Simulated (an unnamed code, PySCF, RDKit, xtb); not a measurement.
# Which structure has the formula Ga2H3OF?, part 3 of 3

Task: start from the formula Ga2H3OF, draw up candidate structures, narrow them down in stages, and characterise the one that lies lowest at 298.15 K.

xtb, the unnamed code and PySCF; isolated molecules. The steps go on from the part before.

## Step 16: NMR shieldings (GIAO PBE0/pcSseg-1)

An in-house driver calls PySCF's response routines at GIAO PBE0/pcSseg-1; it has no typed input.

Log:

```text
coarse grid: 32728 points
cycle   1  E = -4025.3552893672  dE = -9.801e-01  |g| = 1.534e+00  |ddm| = 2.461e+00
cycle   2  E = -4024.9208118916  dE =  4.345e-01  |g| = 2.207e+00  |ddm| = 1.794e+00
cycle   3  E = -4025.5736589848  dE = -6.528e-01  |g| = 3.278e-01  |ddm| = 1.280e+00
cycle   4  E = -4025.5906110678  dE = -1.695e-02  |g| = 9.646e-02  |ddm| = 2.331e-01
cycle   5  E = -4025.5915337314  dE = -9.227e-04  |g| = 1.869e-02  |ddm| = 5.817e-02
cycle   6  E = -4025.5915728523  dE = -3.912e-05  |g| = 9.070e-03  |ddm| = 1.303e-02
cycle   7  E = -4025.5915857497  dE = -1.290e-05  |g| = 1.038e-03  |ddm| = 5.539e-03
cycle   8  E = -4025.5915859782  dE = -2.285e-07  |g| = 2.159e-04  |ddm| = 1.047e-03
final grid: 65512 points
cycle   9  E = -4025.5915936466  dE = -1.460e-07  |g| = 2.895e-04  |ddm| = 6.612e-04
cycle  10  E = -4025.5915936404  dE =  6.219e-09  |g| = 3.857e-04  |ddm| = 3.387e-04
cycle  11  E = -4025.5915936550  dE = -1.460e-08  |g| = 3.528e-05  |ddm| = 1.943e-04
cycle  12  E = -4025.5915936552  dE = -1.619e-10  |g| = 1.771e-05  |ddm| = 2.957e-05
converged SCF energy = -4025.5915936552

GIAO shielding tensors (ppm)
atom      isotropic    diamagn.    paramagn.     s11        s22        s33       span
  0 F      279.618     478.087    -198.469    181.686    223.997    433.170    251.484
  1 Ga    1443.638    2637.161   -1193.523   1281.233   1350.888   1698.794    417.561
  2 Ga    1983.314    2636.598    -653.284   1785.301   1801.864   2362.777    577.477
  3 O      220.595     395.502    -174.906    124.139    182.048    355.599    231.461
  4 H       26.134      27.740      -1.606     20.480     20.863     37.060     16.580
  5 H       26.134      27.894      -1.760     20.480     20.863     37.060     16.580
  6 H       28.976      31.468      -2.492     22.451     22.958     41.519     19.067
```

Isotropic shieldings (absolute, not shifts):

```
atoms  shielding (ppm)
   F1            279.6
  Ga2           1443.6
  Ga3           1983.3
   O4            220.6
   H5            26.13
   H6            26.13
   H7            28.98
```

## Step 17: The cation at the same geometry (PBE0/def2-TZVPD)

File input.yaml:

```yaml
crystal:
  periodic: [false, false, false]
  atoms:
    - {symbol: F, position_ang: [-1.005714, 0.960705, 0.647011]}
    - {symbol: Ga, position_ang: [-0.219848, -0.125142, -0.731462]}
    - {symbol: Ga, position_ang: [0.571422, 1.967489, 1.423217]}
    - {symbol: O, position_ang: [1.336524, 0.805626, -0.035022]}
    - {symbol: H, position_ang: [-0.634277, 0.467407, -2.112250]}
    - {symbol: H, position_ang: [-0.229104, -1.606518, -0.246892]}
    - {symbol: H, position_ang: [2.250427, 0.718725, -0.333014]}
basis:
  gaussian: {orbitals: def2-TZVPD}
total_charge: 1
magnetization: {spin_polarized: true, initial_magnetization: 1}
hamiltonian: {xc: pbe0}
```

On the command line:

```console
$ dft run input.yaml --threads 2 --pin off --max-ram 4350MiB --events-out events.jsonl --progress --plain --runs-dir runs
```

Log, cut to the lines that bear on the results:

```text
Warning: RAYON_NUM_THREADS=2 ignored (pool sized by the plan → 2); use --threads N
[... 2 set-up lines as earlier in the session ...]
[...]
1382 factors; their error is unknown
[...]
mean field -109546.18864339 eV, -4025.7481795711 hartree, gradient 2.6e-6 eV, S^2 0.754299; 3 other end points of the search recorded, 0 dependent functions left out
reference -109546.18867988 eV, -4025.7481809120 hartree; 41, 40 occupied and 174, 175 virtual orbitals, 1382 factors
Total energy: -109546.18867988 eV, -4025.7481809120 hartree
```

Wall time 22 s (2 threads of Intel Xeon 6975P-C (Granite Rapids), shared host); peak memory 1.4 GiB.

Difference from the parent: 9.23 eV.

## Step 18: The anion at the same geometry (PBE0/def2-TZVPD)

input.yaml: that of step 17 with these lines changed.

```diff
@@ -12,4 +12,5 @@
   gaussian: {orbitals: def2-TZVPD}
-total_charge: 1
+hamiltonian: {xc: pbe0}
+scf: {lower_state_search: off}
 magnetization: {spin_polarized: true, initial_magnetization: 1}
-hamiltonian: {xc: pbe0}
+total_charge: -1
```

On the command line:

```console
$ dft run input.yaml --threads 2 --pin off --max-ram 4350MiB --events-out events.jsonl --progress --plain --runs-dir runs
```

Log, cut to the lines that bear on the results:

```text
Warning: RAYON_NUM_THREADS=2 ignored (pool sized by the plan → 2); use --threads N
[... 2 set-up lines as earlier in the session ...]
[...]
1382 factors; their error is unknown
[...]
mean field -109555.04297000 eV, -4026.0735700722 hartree, gradient 1.8e-6 eV, S^2 0.753256; 0 other end points of the search recorded, 0 dependent functions left out
reference -109555.04301247 eV, -4026.0735716329 hartree; 42, 41 occupied and 173, 174 virtual orbitals, 1382 factors
Total energy: -109555.04301247 eV, -4026.0735716329 hartree
Checks for a lower state left out: stability, starts, cluster_reference, orbital_swaps, neighbouring_geometries, increment
```

Run time: 11 s. Hardware: 2 threads of Intel Xeon 6975P-C (Granite Rapids), shared host; peak memory 0.99 GiB.

Parent less the species with the added electron: -0.38 eV. The extra electron isn't bound at this geometry, so the number measures the basis, not the molecule.

## Step 19: The triplet at the same geometry (PBE0/def2-TZVPD)

input.yaml: that of step 18 with these lines changed.

```diff
@@ -11,6 +11,8 @@
 basis:
-  gaussian: {orbitals: def2-TZVPD}
-hamiltonian: {xc: pbe0}
-scf: {lower_state_search: off}
-magnetization: {spin_polarized: true, initial_magnetization: 1}
-total_charge: -1
+  gaussian:
+    orbitals: def2-TZVPD
+magnetization:
+  spin_polarized: true
+  initial_magnetization: 2
+hamiltonian:
+  xc: {name: PBE0}
```

On the command line:

```console
$ dft run input.yaml --threads 2 --pin off --max-ram 4350MiB --events-out events.jsonl --progress --plain --runs-dir runs
```

Log, cut to the lines that bear on the results:

```text
Warning: RAYON_NUM_THREADS=2 ignored (pool sized by the plan → 2); use --threads N
[... 2 set-up lines as earlier in the session ...]
[...]
1382 factors; their error is unknown
[...]
mean field -109551.99009601 eV, -4025.9613790225 hartree, gradient 2.3e-5 eV, S^2 2.001923; 2 other end points of the search recorded, 0 dependent functions left out
reference -109551.99013460 eV, -4025.9613804406 hartree; 42, 40 occupied and 173, 175 virtual orbitals, 1382 factors
Total energy: -109551.99013460 eV, -4025.9613804406 hartree
```

Wall time 11 s (2 threads of Intel Xeon 6975P-C (Granite Rapids), shared host); peak memory 0.95 GiB.

It lies 3.43 eV above the singlet.

## Step 20: Results

What follows sums up all 3 parts.

```
                                                     quantity                                                                     value
                                       lowest structure found                                        [OH]1[Ga][F][GaH2]1 ‡, singlet, Cs
                                                next finalist                     [F][GaH][O][GaH2], singlet, 15.3 kcal/mol higher in G
                    share at equilibrium, among the finalists                                                                   100.0 %
                                                       funnel  25 starts, 11 minima at GFN2-xTB, 12 screening runs, 6 relaxed, 3 ranked
harmonic wavenumbers, lowest and highest (r2SCAN-D4/def2-SVP)                                                          82 and 3869 cm⁻¹
                          rotational constants, same geometry                                              0.276, 0.04815, 0.04181 cm⁻¹
                              dipole moment (PBE0/def2-TZVPD)                                                                    2.40 D
                                HOMO energy (PBE0/def2-TZVPD)                                                                  -7.07 eV
                                LUMO energy (PBE0/def2-TZVPD)                                                                  -1.13 eV
                              HOMO–LUMO gap (PBE0/def2-TZVPD)                                                                   5.94 eV
                        lowest excitation (TD-PBE0/def2-SVPD)                                                       5.34 eV (f = 0.210)
                 strongest of the states computed, same level                                                       6.91 eV (f = 0.319)
          lowest triplet excitation, same level, Tamm-Dancoff                                                                   3.39 eV
                                   vertical ionisation energy                                                                   9.23 eV
                                   vertical electron affinity                        -0.38 eV (unbound: the value depends on the basis)
                                vertical triplet less singlet                                                                  +3.43 eV
```

`[OH]1[Ga][F][GaH2]1` ‡ comes out lowest. It came from a random start; the drawn patterns missed it. The margin of 15.3 kcal/mol over the next finalist is beyond the usual error of the last level; it says nothing of structures that weren't ranked. r2SCAN-D4/def2-SVP, relaxed, HF/def2-SVP and MP2/def2-SVP already put its bonding pattern lowest among the structures in one piece. A loose complex, c907, lay -0.3 kcal/mol from the best structure in one piece at the screening level; it was neither relaxed nor ranked, and may be the true minimum. Lowest found is not proven lowest: the search is finite, and each finalist counts with one conformer. Patterns outside the rules of the enumeration were met only by chance.

‡ marks the bonded skeleton alone, with all bonds drawn single: no Lewis structure was assigned that passes a check against the bond lengths.
